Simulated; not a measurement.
# SiTe2: how the settings move a single-point run

Aim: see which settings change the result for SiTe2, by how much, and at what cost. The cell is built on a prototype (fluorite) and needn't be the phase found in nature.

Program: an electronic-structure code. Level of theory: reference: DFT, HSE06, plane waves, PAW. These are calculated values, not measurements.

4 further runs of the same task are left out: 2 for a known fault of the program, 2 that didn't finish.

### Step 1. Starting point

It takes space group Fm-3m (No. 225, cubic). Conventional cell: a = 6.934 Å, b = 6.934 Å, c = 6.934 Å, α = 90.00°, β = 90.00°, γ = 90.00°. Si (site symmetry m-3m) has 8 Te at 3.00 Å as nearest neighbours. Te (site symmetry -43m) has 4 Si at 3.00 Å as nearest neighbours.

Coordinates:

```xyz
3
Lattice="0.0000 3.4671 3.4671 3.4671 0.0000 3.4671 3.4671 3.4671 0.0000" Properties=species:S:1:pos:R:3 pbc="T T T"
Si    0.0000    0.0000    0.0000
Te    1.7335    1.7335    1.7335
Te    5.2006    5.2006    5.2006
```

### Step 2. The reference run

The input, input.yaml:

```yaml
crystal:
  lattice:
    - [0.0, 3.4670962145, 3.4670962145]
    - [3.4670962145, 0.0, 3.4670962145]
    - [3.4670962145, 3.4670962145, 0.0]
  atoms:
    - { symbol: Si, position: [0.0, 0.0, 0.0] }
    - { symbol: Te, position: [0.25, 0.25, 0.25] }
    - { symbol: Te, position: [0.75, 0.75, 0.75] }
kpoints:
  mp_grid: { grid: [4, 4, 4] }
hamiltonian:
  xc: hse06
scf:
  occupations: { method: fermi_dirac, width: 0.02 }
  n_extra_bands: 4
output:
  forces: true
  stress: true
  eigenvalues: true
```

Launch:

```
dft run input.yaml --threads 4 --pin off --max-ram 3686MiB --backend cpu --events-out ev --progress --plain --runs-dir out
```

Standard output (excerpt; [...] marks lines left out):

```text
Warning: output.stress: scf.convergence.dr2_threshold = 1e-7 eV (the SCF's general default) is looser than the 3e-10 eV advised for a printed stress (1e-10 eV for each atom of the cell: 3). What an SCF threshold leaves in a stress goes as its square root, and in the free energy as the [...]
Warning: output.stress: scf.exx.energy_threshold = 1e-6 eV is looser than the 3e-8 eV advised for a stress under a hybrid functional (1e-8 eV for each atom of the cell: 3). Every SCF of the exchange loop can meet its threshold on dr2 while the loop round them stops early: no threshold on [...]
Warning: RAYON_NUM_THREADS=4 ignored (pool sized by the plan → 4); use --threads N
scf.n_extra_bands = 4 over 18 filled bands (N_el = 36.0): the run solves 22 bands
[...]
Pseudopotentials: kind: paw
Pseudopotential: Si, paw, valence charge 4, recommended cutoff 420 eV (normal), Si.paw
Pseudopotential: Te, paw, valence charge 16, recommended cutoff 420 eV (normal), Te.paw
Functional definition: HSE06
[...]
Crystal: 3 atoms, lattice volume = 83.354 Å³
Basis set: ecut = 420 eV, 1639 PW (Γ), exchange–correlation on 72×72×72 points (8 copies of the dense FFT grid, shifted against one another)
Bands: 22, of which v1, the nominal top of the filled ones, is band 18 counted from 1 (17 counted from 0)
Symmetry: 48 space group operations
Space group: Fm-3m (ITA 225), of the structure as read, at distance tolerance 4.4e-5 Å
k-points: 8 of 64
[...]
SCF iter   1: F=—  HF=-14594.410440 eV  |F-HF|=—  |Δ(HF+E_count)|=         —  Δρ=1.62e-3  dr2=1.98e-3  ethr=1.77e-3  ⟨swp⟩=5.9  Hψ=683  notcnv=0
[...]
Frozen-core exchange: fock
[...]
SCF 2 stopped early in 5 iterations: F = -14603.290019 eV  dr2 = 7.78e-7
hybrid outer 1: dexx = +5.588e-3 eV, tail = 9.24e-5 eV
[...]
Frozen-core exchange: fock
[...]
SCF iter   4: F=-14603.290067 eV  HF=-14603.290067 eV  |F-HF|=2.08e-9  |Δ(HF+E_count)|=   2.24e-9  Δρ=1.80e-6  dr2=3.15e-9  ethr=5.45e-11  ⟨swp⟩=3.8  Hψ=448  notcnv=0
[...]
hybrid outer 2: dexx = +2.013e-7 eV, tail = 1.18e-8 eV, Δε = 1.56e-3 eV (about 6.00e-5 eV left of the loop's levels)
hybrid SCF converged: 2 outer / 9 inner (+7 warm-up), last move |dexx| = 2.01e-7 eV, tail = 1.18e-8 eV
Stability not checked: this state was not tested for a lower state beside it, because the functional holds exact exchange (a hybrid, or Hartree-Fock), whose exchange loop this test does not read (fock_operator; see scf.lower_state_search)
Free energy (F): -14603.290067 eV
Frozen-core exchange: fock
[...]
E sigma→0 (E₀):  -14603.288262 eV
Entropy (-TS):   -0.003611 eV (-1.204 meV/atom)
Fermi energy:    8.980958 eV
[...]
--- Forces (eV/Å), atoms counted from 1 ---
  atom   1  Si    -0.00000000    -0.00000000    -0.00000000
  atom   2  Te    -0.00000000    -0.00000000     0.00000000
  atom   3  Te    -0.00000000    -0.00000000     0.00000000
[...]
--- Stress (GPa, compression-positive) ---
       -1.220003      -0.000000      -0.000000
        0.000000      -1.220003       0.000000
       -0.000000      -0.000000      -1.220003
  P = ⅓ Tr σ = -1.2200 GPa (-12.200 kbar)
--- Band table (eV; the first three rows and the last of 8) ---
  k-point 0: bands = ["-31.0964", "-31.0964", "-31.0853", "-31.0853", "-31.0853", "-31.0707", "-31.0707", "-31.0707", "-31.0555", "-31.0555", "-6.1621", "-1.4467", "3.8646", "4.9965", "4.9965", "4.9965", "6.6587", "6.6587", "6.6587", "10.6194", "10.6194", "10.6194"]
[...]
```

Wall time 23 s (4 threads of an x86-64 CPU, shared host); peak memory 1 GiB.

### Step 3. Changed: xc r2scan

input.yaml: that of step 2 with these lines changed.

```diff
@@ -12,3 +12,3 @@
 hamiltonian:
-  xc: hse06
+  xc: r2scan
 scf:
```

Launch:

```
dft run input.yaml --threads 4 --pin off --max-ram 3686MiB --backend cpu --events-out ev --progress --plain --runs-dir out
```

Standard output (excerpt; [...] marks lines left out):

```text
Warning: RAYON_NUM_THREADS=4 ignored (pool sized by the plan → 4); use --threads N
scf.n_extra_bands = 4 over 18 filled bands (N_el = 36.0): the run solves 22 bands
[...]
[... 1 set-up line as earlier in the session ...]
Pseudopotential: Si, paw, valence charge 4, recommended cutoff 500 eV (meta_gga), Si.paw
Pseudopotential: Te, paw, valence charge 16, recommended cutoff 500 eV (meta_gga), Te.paw
Functional definition: r2SCAN
[...]
Crystal: 3 atoms, lattice volume = 83.354 Å³
Basis set: ecut = 500 eV, 2085 PW (Γ), exchange–correlation on 144×144×144 points (64 copies of the dense FFT grid, shifted against one another)
Bands: 22, of which v1, the nominal top of the filled ones, is band 18 counted from 1 (17 counted from 0)
[... 2 set-up lines as earlier in the session ...]
k-points: 8 of 64
[...]
SCF iter   1: F=—  HF=-14626.980332 eV  |F-HF|=—  |Δ(HF+E_count)|=         —  Δρ=3.51e-3  dr2=1.76e-2  dr2_τ=8.30e-4  ethr=1.77e-3  ⟨swp⟩=6.9  Hψ=882  notcnv=0
[...]
SCF iter   6: F=-14626.995226 eV  HF=-14626.995226 eV  |F-HF|=2.08e-8  |Δ(HF+E_count)|=   2.53e-7  Δρ=6.12e-6  dr2=3.93e-8  dr2_τ=2.62e-10  ethr=2.78e-10  ⟨swp⟩=7.2  Hψ=782  notcnv=0
[...]
SCF converged after 6 iterations
Free energy (F): -14626.995226 eV
[...]
E sigma→0 (E₀):  -14626.990922 eV
Entropy (-TS):   -0.008608 eV (-2.869 meV/atom)
Fermi energy:    9.057621 eV
[...]
--- Forces (eV/Å), atoms counted from 1 ---
  atom   1  Si     0.00000000    -0.00000000    -0.00000000
  atom   2  Te    -0.00000000    -0.00000000     0.00000000
  atom   3  Te    -0.00000000     0.00000000     0.00000000
[...]
--- Stress (GPa, compression-positive) ---
        0.188349       0.000000       0.000000
        0.000000       0.188349       0.000000
       -0.000000       0.000000       0.188349
  P = ⅓ Tr σ = 0.1883 GPa (1.883 kbar)
--- Band table (eV; the first three rows and the last of 8) ---
[... band rows left out ...]
[...]
```

Wall time 2.5 s (4 threads of an x86-64 CPU, shared host); peak memory 0.57 GiB.

Total energies don't compare across a change of functional; the pressure goes from -1.2 to 0.2 GPa. At this fixed cell a higher pressure means that this functional prefers a larger volume than the reference. Cost: 6 SCF cycles against 16, 2.5 s against 23 s.

### Step 4. Changed: exchange pbe, correlation pbe, coeff 1.0, omega 0.2078

input.yaml: that of step 2 with these lines changed.

```diff
@@ -12,3 +12,6 @@
 hamiltonian:
-  xc: hse06
+  xc:
+    exchange: pbe
+    correlation: pbe
+    exx: { coeff: 1.0, omega: 0.2078 }
 scf:
```

Launch:

```
dft run input.yaml --threads 4 --pin off --max-ram 3686MiB --backend cpu --events-out ev --progress --plain --runs-dir out
```

Standard output (excerpt; [...] marks lines left out):

```text
Warning: output.stress: scf.convergence.dr2_threshold = 1e-7 eV (the SCF's general default) is looser than the 3e-10 eV advised for a printed stress (1e-10 eV for each atom of the cell: 3). What an SCF threshold leaves in a stress goes as its square root, and in the free energy as the [...]
Warning: output.stress: scf.exx.energy_threshold = 1e-6 eV is looser than the 3e-8 eV advised for a stress under a hybrid functional (1e-8 eV for each atom of the cell: 3). Every SCF of the exchange loop can meet its threshold on dr2 while the loop round them stops early: no threshold on [...]
Warning: RAYON_NUM_THREADS=4 ignored (pool sized by the plan → 4); use --threads N
scf.n_extra_bands = 4 over 18 filled bands (N_el = 36.0): the run solves 22 bands
[...]
[... 3 set-up lines as earlier in the session ...]
Functional definition: unnamed
[...]
Crystal: 3 atoms, lattice volume = 83.354 Å³
Basis set: ecut = 420 eV, 1639 PW (Γ), exchange–correlation on 72×72×72 points (8 copies of the dense FFT grid, shifted against one another)
[...]
Frozen-core exchange: fock
[...]
SCF iter   3: F=-14630.502365 eV  HF=-14630.502365 eV  |F-HF|=1.82e-9  |Δ(HF+E_count)|=   2.07e-9  Δρ=9.42e-7  dr2=3.58e-9  ethr=3.29e-11  ⟨swp⟩=4.0  Hψ=483  notcnv=0
[...]
hybrid outer 5: dexx = +1.069e-7 eV, tail = 1.11e-8 eV, Δε = 2.55e-4 eV (about 5.68e-5 eV left of the loop's levels)
hybrid SCF converged: 5 outer / 26 inner (+7 warm-up), last move |dexx| = 1.07e-7 eV, tail = 1.11e-8 eV
Stability not checked: this state was not tested for a lower state beside it, because the functional holds exact exchange (a hybrid, or Hartree-Fock), whose exchange loop this test does not read (fock_operator; see scf.lower_state_search)
Free energy (F): -14630.502365 eV
Frozen-core exchange: fock
[...]
E sigma→0 (E₀):  -14630.500711 eV
Entropy (-TS):   -0.003308 eV (-1.103 meV/atom)
Fermi energy:    8.430631 eV
[...]
--- Forces (eV/Å), atoms counted from 1 ---
  atom   1  Si    -0.00000000     0.00000000     0.00000000
  atom   2  Te     0.00000000     0.00000000     0.00000000
  atom   3  Te    -0.00000000    -0.00000000     0.00000000
[...]
--- Stress (GPa, compression-positive) ---
       -5.506831       0.000000       0.000000
        0.000000      -5.506831      -0.000000
        0.000000       0.000000      -5.506831
  P = ⅓ Tr σ = -5.5068 GPa (-55.068 kbar)
--- Band table (eV; the first three rows and the last of 8) ---
[... band rows left out ...]
[...]
```

Run time: 32 s. Hardware: 4 threads of an x86-64 CPU, shared host; peak memory 1 GiB.

Total energies don't compare across a change of functional; the pressure goes from -1.2 to -5.5 GPa. At this fixed cell a lower pressure means that this functional prefers a smaller volume than the reference. Cost: 33 SCF cycles against 16, 32 s against 23 s.

### Step 5. Changed: exchange pbe, correlation pbe, coeff 0.05, omega 0.1

input.yaml: that of step 2 with these lines changed.

```diff
@@ -12,3 +12,3 @@
 hamiltonian:
-  xc: hse06
+  xc: { exchange: pbe, correlation: pbe, exx: { coeff: 0.05, omega: 0.1 } }
 scf:
```

Launch:

```
dft run input.yaml --threads 4 --pin off --max-ram 3686MiB --backend cpu --events-out ev --progress --plain --runs-dir out
```

Standard output (excerpt; [...] marks lines left out):

```text
Warning: output.stress: scf.convergence.dr2_threshold = 1e-7 eV (the SCF's general default) is looser than the 3e-10 eV advised for a printed stress (1e-10 eV for each atom of the cell: 3). What an SCF threshold leaves in a stress goes as its square root, and in the free energy as the [...]
Warning: output.stress: scf.exx.energy_threshold = 1e-6 eV is looser than the 3e-8 eV advised for a stress under a hybrid functional (1e-8 eV for each atom of the cell: 3). Every SCF of the exchange loop can meet its threshold on dr2 while the loop round them stops early: no threshold on [...]
Warning: RAYON_NUM_THREADS=4 ignored (pool sized by the plan → 4); use --threads N
scf.n_extra_bands = 4 over 18 filled bands (N_el = 36.0): the run solves 22 bands
[...]
[... 4 set-up lines as earlier in the session ...]
[...]
Crystal: 3 atoms, lattice volume = 83.354 Å³
Basis set: ecut = 420 eV, 1639 PW (Γ), exchange–correlation on 72×72×72 points (8 copies of the dense FFT grid, shifted against one another)
[...]
Frozen-core exchange: fock
[...]
SCF iter   4: F=-14596.168333 eV  HF=-14596.168333 eV  |F-HF|=3.04e-10  |Δ(HF+E_count)|=   1.71e-8  Δρ=5.85e-7  dr2=6.27e-10  ethr=3.74e-11  ⟨swp⟩=3.8  Hψ=384  notcnv=0
[...]
hybrid outer 2: dexx = +1.942e-9 eV, tail = 1.32e-9 eV, Δε = 4.17e-4 eV (about 4.38e-5 eV left of the loop's levels)
hybrid SCF converged: 2 outer / 10 inner (+7 warm-up), last move |dexx| = 1.94e-9 eV, tail = 1.32e-9 eV
Stability not checked: this state was not tested for a lower state beside it, because the functional holds exact exchange (a hybrid, or Hartree-Fock), whose exchange loop this test does not read (fock_operator; see scf.lower_state_search)
Free energy (F): -14596.168333 eV
Frozen-core exchange: fock
[...]
E sigma→0 (E₀):  -14596.165367 eV
Entropy (-TS):   -0.005932 eV (-1.977 meV/atom)
Fermi energy:    9.103413 eV
[...]
--- Forces (eV/Å), atoms counted from 1 ---
  atom   1  Si    -0.00000000     0.00000000    -0.00000000
  atom   2  Te    -0.00000000    -0.00000000    -0.00000000
  atom   3  Te     0.00000000     0.00000000    -0.00000000
[...]
--- Stress (GPa, compression-positive) ---
       -0.023421       0.000000       0.000000
        0.000000      -0.023421       0.000000
        0.000000      -0.000000      -0.023421
  P = ⅓ Tr σ = -0.0234 GPa (-0.234 kbar)
--- Band table (eV; the first three rows and the last of 8) ---
[... band rows left out ...]
[...]
```

It took 21 s on 4 threads of an x86-64 CPU, shared host; peak memory 1 GiB.

After a change of functional the difference of the totals has no physical meaning; the pressure goes from -1.2 to 0.0 GPa. At this fixed cell a higher pressure means that this functional prefers a larger volume than the reference.

### Step 6. Changing settings: exchange pbe, correlation pbe, coeff 0.35, omega 0.2078

input.yaml: that of step 2 with these lines changed.

```diff
@@ -12,3 +12,6 @@
 hamiltonian:
-  xc: hse06
+  xc:
+    exchange: pbe
+    correlation: pbe
+    exx: { coeff: 0.35, omega: 0.2078 }
 scf:
```

Launch:

```
dft run input.yaml --threads 4 --pin off --max-ram 3686MiB --backend cpu --events-out ev --progress --plain --runs-dir out
```

Standard output (excerpt; [...] marks lines left out):

```text
Warning: output.stress: scf.convergence.dr2_threshold = 1e-7 eV (the SCF's general default) is looser than the 3e-10 eV advised for a printed stress (1e-10 eV for each atom of the cell: 3). What an SCF threshold leaves in a stress goes as its square root, and in the free energy as the [...]
Warning: output.stress: scf.exx.energy_threshold = 1e-6 eV is looser than the 3e-8 eV advised for a stress under a hybrid functional (1e-8 eV for each atom of the cell: 3). Every SCF of the exchange loop can meet its threshold on dr2 while the loop round them stops early: no threshold on [...]
Warning: RAYON_NUM_THREADS=4 ignored (pool sized by the plan → 4); use --threads N
scf.n_extra_bands = 4 over 18 filled bands (N_el = 36.0): the run solves 22 bands
[...]
[... 4 set-up lines as earlier in the session ...]
[...]
Crystal: 3 atoms, lattice volume = 83.354 Å³
Basis set: ecut = 420 eV, 1639 PW (Γ), exchange–correlation on 72×72×72 points (8 copies of the dense FFT grid, shifted against one another)
[...]
hybrid outer 1: dexx = +1.344e-2 eV, tail = 3.59e-4 eV
[...]
Frozen-core exchange: fock
[...]
SCF iter   5: F=-14606.870088 eV  HF=-14606.870088 eV  |F-HF|=3.29e-9  |Δ(HF+E_count)|=   1.01e-8  Δρ=1.62e-6  dr2=3.75e-9  ethr=8.65e-11  ⟨swp⟩=3.0  Hψ=358  notcnv=0
[...]
hybrid outer 2: dexx = +3.073e-6 eV, tail = 6.17e-8 eV, Δε = 3.43e-3 eV (about 1.33e-4 eV left of the loop's levels)
hybrid SCF converged: 2 outer / 9 inner (+7 warm-up), last move |dexx| = 3.07e-6 eV, tail = 6.17e-8 eV
Stability not checked: this state was not tested for a lower state beside it, because the functional holds exact exchange (a hybrid, or Hartree-Fock), whose exchange loop this test does not read (fock_operator; see scf.lower_state_search)
Free energy (F): -14606.870088 eV
Frozen-core exchange: fock
[...]
E sigma→0 (E₀):  -14606.868412 eV
Entropy (-TS):   -0.003352 eV (-1.117 meV/atom)
Fermi energy:    8.910204 eV
[...]
--- Forces (eV/Å), atoms counted from 1 ---
  atom   1  Si    -0.00000000     0.00000000    -0.00000000
  atom   2  Te    -0.00000000     0.00000000     0.00000000
  atom   3  Te     0.00000000    -0.00000000     0.00000000
[...]
--- Stress (GPa, compression-positive) ---
       -1.833616      -0.000000      -0.000000
       -0.000000      -1.833616      -0.000000
       -0.000000      -0.000000      -1.833616
  P = ⅓ Tr σ = -1.8336 GPa (-18.336 kbar)
--- Band table (eV; the first three rows and the last of 8) ---
[... band rows left out ...]
[...]
```

Run time: 23 s. Hardware: 4 threads of an x86-64 CPU, shared host; peak memory 1 GiB.

Total energies don't compare across a change of functional; the pressure goes from -1.2 to -1.8 GPa. At this fixed cell a lower pressure means that this functional prefers a smaller volume than the reference.

### Step 7. Variant: singularity regularized

input.yaml: that of step 2 with these lines changed.

```diff
@@ -16,2 +16,3 @@
   n_extra_bands: 4
+  exx: { singularity: regularized }
 output:
```

Launch:

```
dft run input.yaml --threads 4 --pin off --max-ram 3686MiB --backend cpu --events-out ev --progress --plain --runs-dir out
```

Standard output (excerpt; [...] marks lines left out):

```text
Warning: output.stress: scf.convergence.dr2_threshold = 1e-7 eV (the SCF's general default) is looser than the 3e-10 eV advised for a printed stress (1e-10 eV for each atom of the cell: 3). What an SCF threshold leaves in a stress goes as its square root, and in the free energy as the [...]
Warning: output.stress: scf.exx.energy_threshold = 1e-6 eV is looser than the 3e-8 eV advised for a stress under a hybrid functional (1e-8 eV for each atom of the cell: 3). Every SCF of the exchange loop can meet its threshold on dr2 while the loop round them stops early: no threshold on [...]
Warning: RAYON_NUM_THREADS=4 ignored (pool sized by the plan → 4); use --threads N
scf.n_extra_bands = 4 over 18 filled bands (N_el = 36.0): the run solves 22 bands
[...]
[... 4 set-up lines as earlier in the session ...]
[...]
Crystal: 3 atoms, lattice volume = 83.354 Å³
Basis set: ecut = 420 eV, 1639 PW (Γ), exchange–correlation on 72×72×72 points (8 copies of the dense FFT grid, shifted against one another)
[...]
hybrid outer 1: dexx = +5.601e-3 eV, tail = 9.04e-5 eV
[...]
Frozen-core exchange: fock
[...]
SCF iter   4: F=-14603.289285 eV  HF=-14603.289285 eV  |F-HF|=2.28e-9  |Δ(HF+E_count)|=   2.37e-9  Δρ=1.84e-6  dr2=3.43e-9  ethr=5.40e-11  ⟨swp⟩=3.8  Hψ=453  notcnv=0
[...]
hybrid outer 2: dexx = +2.004e-7 eV, tail = 1.26e-8 eV, Δε = 1.62e-3 eV (about 6.42e-5 eV left of the loop's levels)
hybrid SCF converged: 2 outer / 9 inner (+7 warm-up), last move |dexx| = 2.00e-7 eV, tail = 1.26e-8 eV
Stability not checked: this state was not tested for a lower state beside it, because the functional holds exact exchange (a hybrid, or Hartree-Fock), whose exchange loop this test does not read (fock_operator; see scf.lower_state_search)
Free energy (F): -14603.289285 eV
Frozen-core exchange: fock
[...]
E sigma→0 (E₀):  -14603.287480 eV
Entropy (-TS):   -0.003611 eV (-1.204 meV/atom)
Fermi energy:    8.981030 eV
[...]
--- Forces (eV/Å), atoms counted from 1 ---
  atom   1  Si    -0.00000000     0.00000000    -0.00000000
  atom   2  Te     0.00000000    -0.00000000     0.00000000
  atom   3  Te     0.00000000     0.00000000    -0.00000000
[...]
--- Stress (GPa, compression-positive) ---
       -1.220522      -0.000000       0.000000
       -0.000000      -1.220522      -0.000000
        0.000000      -0.000000      -1.220522
  P = ⅓ Tr σ = -1.2205 GPa (-12.205 kbar)
--- Band table (eV; the first three rows and the last of 8) ---
[... band rows left out ...]
[...]
```

It took 22 s on 4 threads of an x86-64 CPU, shared host; peak memory 1 GiB.

The run with the changed singularity converges; its total energy is not set against the reference here.

### Step 8. Comparison

```csv
run,ending,energy change,pressure (GPa),gap (eV),force (eV/Å),cycles,time
reference,converged,-,-1.2,0.00,0.00,16,23 s
1: xc r2scan,converged,not comparable,0.2,0.00,0.00,6,2.5 s
"2: exchange pbe, correlation pbe, coeff 1.0, omega 0.2078",converged,not comparable,-5.5,0.00,0.00,33,32 s
"3: exchange pbe, correlation pbe, coeff 0.05, omega 0.1",converged,not comparable,0.0,0.00,0.00,17,21 s
"4: exchange pbe, correlation pbe, coeff 0.35, omega 0.2078",converged,not comparable,-1.8,0.00,0.00,16,23 s
5: singularity regularized,converged,-,-1.2,0.00,0.00,16,22 s
```

Residual by cycle in the longest SCF loop of each run; runs are numbered as in the table. The quantity is the density residual dr2, in eV.

```csv
cycle,reference,run 1,run 2,run 3,run 4,run 5
1,0.00198,0.0176,2.4e-5,0.00172,0.00216,0.00198
2,4.6e-4,9.8e-4,1.2e-5,4.0e-4,4.9e-4,4.6e-4
3,1.2e-4,1.8e-4,1.0e-5,2.2e-4,1.2e-4,1.2e-4
4,7.3e-7,4.0e-6,2.9e-6,1.0e-6,8.6e-7,7.3e-7
5,7.8e-8,5.9e-7,1.6e-6,1.1e-7,8.9e-8,7.8e-8
6,2.1e-9,3.9e-8,5.9e-7,5.3e-9,2.4e-9,2.1e-9
7,3.0e-11,-,2.9e-7,2.7e-10,8.8e-11,3.0e-11
8,-,-,1.2e-7,-,-,-
```

**Reading.** Of the variants the dearest is «exchange pbe, correlation pbe, coeff 1.0, omega 0.2078» (32 s), the cheapest «xc r2scan» (2.5 s), on a shared host.
